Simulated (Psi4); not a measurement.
**UHF/aug-pcseg-2 (sweep point 3) run of TiH3 (SMILES [H][Ti]([H])[H])**

What is the vertical doublet–quartet gap of TiH3 at UHF/aug-pcseg-2 (sweep point 3)? 

The results are computed with Psi4 1.11.

**1. The molecule**

TiH3 has 4 atoms, charge 0, and is taken as a doublet. As SMILES, `[H][Ti]([H])[H]`. Geometry: a GFN2-xTB relaxation, a rough one for these elements and not checked as a minimum.

Bond lengths: Ti1–H2 1.695 Å, Ti1–H3 1.695 Å, Ti1–H4 1.695 Å. Angles: H2–Ti1–H3 120.0°, H2–Ti1–H4 120.0°, H3–Ti1–H4 120.0°.

**2. A single-point energy at UHF/aug-pcseg-2 (sweep point 3)**

input.in reads:

```
memory 1600 MB

molecule m {
  0 2
  Ti    -0.000130     0.000070     0.000140
  H      1.694600    -0.027980     0.012960
  H     -0.823130     1.481870    -0.017560
  H     -0.871350    -1.453960     0.004460
  symmetry c1
}

set {
  basis aug-pcseg-2
  reference uhf
  puream true
  scf_type pk
  maxiter 150
}

result, w = energy("scf", return_wfn=True)
```

On the command line:

```sh
psi4 input.in input.out -n 1
```

input.out:

```text
[...]
  Running in c1 symmetry.
[...]
  Nuclear repulsion =   21.145131886059932
[...]
  Multiplicity = 2
[...]
  Nalpha       = 13
  Nbeta        = 12
[...]
    Number of basis functions: 150
[...]
   @UHF iter   1:  -850.02602710170549   -8.16105e-01   1.76337e-03 ADIIS/DIIS
[...]
   @UHF iter  10:  -850.07634868558739   -4.06478e-08   3.19674e-07 DIIS
[...]
   @S^2 Observed:                7.608571504E-01
[...]
    Orbital Energies [Eh]
    ---------------------
    Alpha Occupied:
       1A   -183.301525     2A    -21.502639     3A    -17.873647
       4A    -17.873438     5A    -17.872795     6A     -2.980265
       7A     -1.928069     8A     -1.922072     9A     -1.876970
      10A     -0.491149    11A     -0.457852    12A     -0.415482
      13A     -0.410348
    Alpha Virtual:
      14A      0.014174    15A      0.021000    16A      0.035175
      17A      0.037137    18A      0.045932    19A      0.059321
      20A      0.059877    21A      0.064343    22A      0.076379
      23A      0.077120    24A      0.085973    25A      0.087340
[...]
  @UHF Final Energy:  -850.07634868558739
   => Energetics <=
    Nuclear Repulsion Energy =             21.1451318860599322
    One-Electron Energy =               -1205.5362432606375478
    Two-Electron Energy =                 334.3147626889902426
    Total Energy =                       -850.0763486855873907
  UHF NO Occupations:
  HONO-2 :   11  A 1.9984235
  HONO-1 :   12  A 1.9972544
[...]
 Multipole Moments:
 ------------------------------------------------------------------------------------
     Multipole            Electronic (a.u.)      Nuclear  (a.u.)        Total (a.u.)
 ------------------------------------------------------------------------------------
 L = 1.  Multiply by 2.5417464519 to convert [e a0] to [Debye]
 Dipole X            :          0.0817250            0.0004874            0.0822123
 Dipole Y            :         -0.0375805           -0.0002676           -0.0378480
 Dipole Z            :          0.0020114           -0.0005351            0.0014762
 Magnitude           :                                                    0.0905181
[...]
```

Run time: 7.2 s. Hardware: 1 thread of AMD EPYC 9R45 (Zen 5), shared host; peak memory 1.2 GiB.

**3. The quartet, same level**

input.in reads:

```
memory 1600 MB

molecule geom {
  0 4
  Ti    -0.000130     0.000070     0.000140
  H      1.694600    -0.027980     0.012960
  H     -0.823130     1.481870    -0.017560
  H     -0.871350    -1.453960     0.004460
  units angstrom
  symmetry c1
}

set globals {
  basis     aug-pcseg-2
  reference uhf
  puream    true
  scf_type  pk
  maxiter   150
}

E, wfn = energy("scf", return_wfn=True)
print_variables()
```

On the command line:

```sh
psi4 -i input.in -o input.out -n 1
```

input.out:

```text
[...]
  Running in c1 symmetry.
[...]
  Nuclear repulsion =   21.145131886059932
[...]
  Multiplicity = 4
[...]
  Nalpha       = 14
  Nbeta        = 11
[...]
    Number of basis functions: 150
[...]
   @UHF iter   1:  -849.91713970503929   -7.07218e-01   1.49055e-03 ADIIS/DIIS
[...]
   @UHF iter  14:  -849.98005142756108   -4.19399e-07   7.34615e-07 DIIS
[...]
   @S^2 Observed:                3.760366278E+00
[...]
    Orbital Energies [Eh]
    ---------------------
    Alpha Occupied:
       1A   -183.157542     2A    -21.343861     3A    -17.718588
       4A    -17.717713     5A    -17.715576     6A     -2.872598
       7A     -1.843889     8A     -1.815866     9A     -1.801424
      10A     -0.676240    11A     -0.392444    12A     -0.376528
      13A     -0.370882    14A     -0.359427
    Alpha Virtual:
      15A      0.010547    16A      0.022966    17A      0.032016
      18A      0.037148    19A      0.055068    20A      0.064551
      21A      0.066998    22A      0.078575    23A      0.078866
      24A      0.079542    25A      0.085286    26A      0.104104
[...]
  @UHF Final Energy:  -849.98005142756108
   => Energetics <=
    Nuclear Repulsion Energy =             21.1451318860599322
    One-Electron Energy =               -1208.1059559204454672
    Two-Electron Energy =                 336.9807726068244165
    Total Energy =                       -849.9800514275610794
  UHF NO Occupations:
  HONO-2 :   12  A 1.0000000
  HONO-1 :   13  A 1.0000000
[...]
 Multipole Moments:
 ------------------------------------------------------------------------------------
     Multipole            Electronic (a.u.)      Nuclear  (a.u.)        Total (a.u.)
 ------------------------------------------------------------------------------------
 L = 1.  Multiply by 2.5417464519 to convert [e a0] to [Debye]
 Dipole X            :         -0.9730297            0.0004874           -0.9725424
 Dipole Y            :          1.7504002           -0.0002676            1.7501326
 Dipole Z            :         -0.0193219           -0.0005351           -0.0198571
 Magnitude           :                                                    2.0022980
[...]
```

Wall time 8.1 s (1 thread of AMD EPYC 9R45 (Zen 5), shared host); peak memory 1.2 GiB.

**4. Outcome**

At UHF/aug-pcseg-2 (sweep point 3):

| quantity | value |
| --- | --- |
| doublet: total energy | -850.07635 Eh |
| doublet: dipole moment | 0.23 D |
| doublet: HOMO energy (highest over α and β) | -11.04 eV |
| doublet: LUMO energy (lowest over α and β) | 0.39 eV |
| doublet: ⟨S²⟩ | 0.761 |
| quartet: total energy | -849.98005 Eh |
| quartet: dipole moment | 5.09 D |
| quartet: HOMO energy (highest over α and β) | -9.25 eV |
| quartet: LUMO energy (lowest over α and β) | -1.80 eV |
| quartet: ⟨S²⟩ | 3.760 |
| vertical energy of the quartet above the doublet | 2.620 eV |

What this shows: At this shape the quartet lies 2.62 eV (60 kcal/mol) above the doublet.
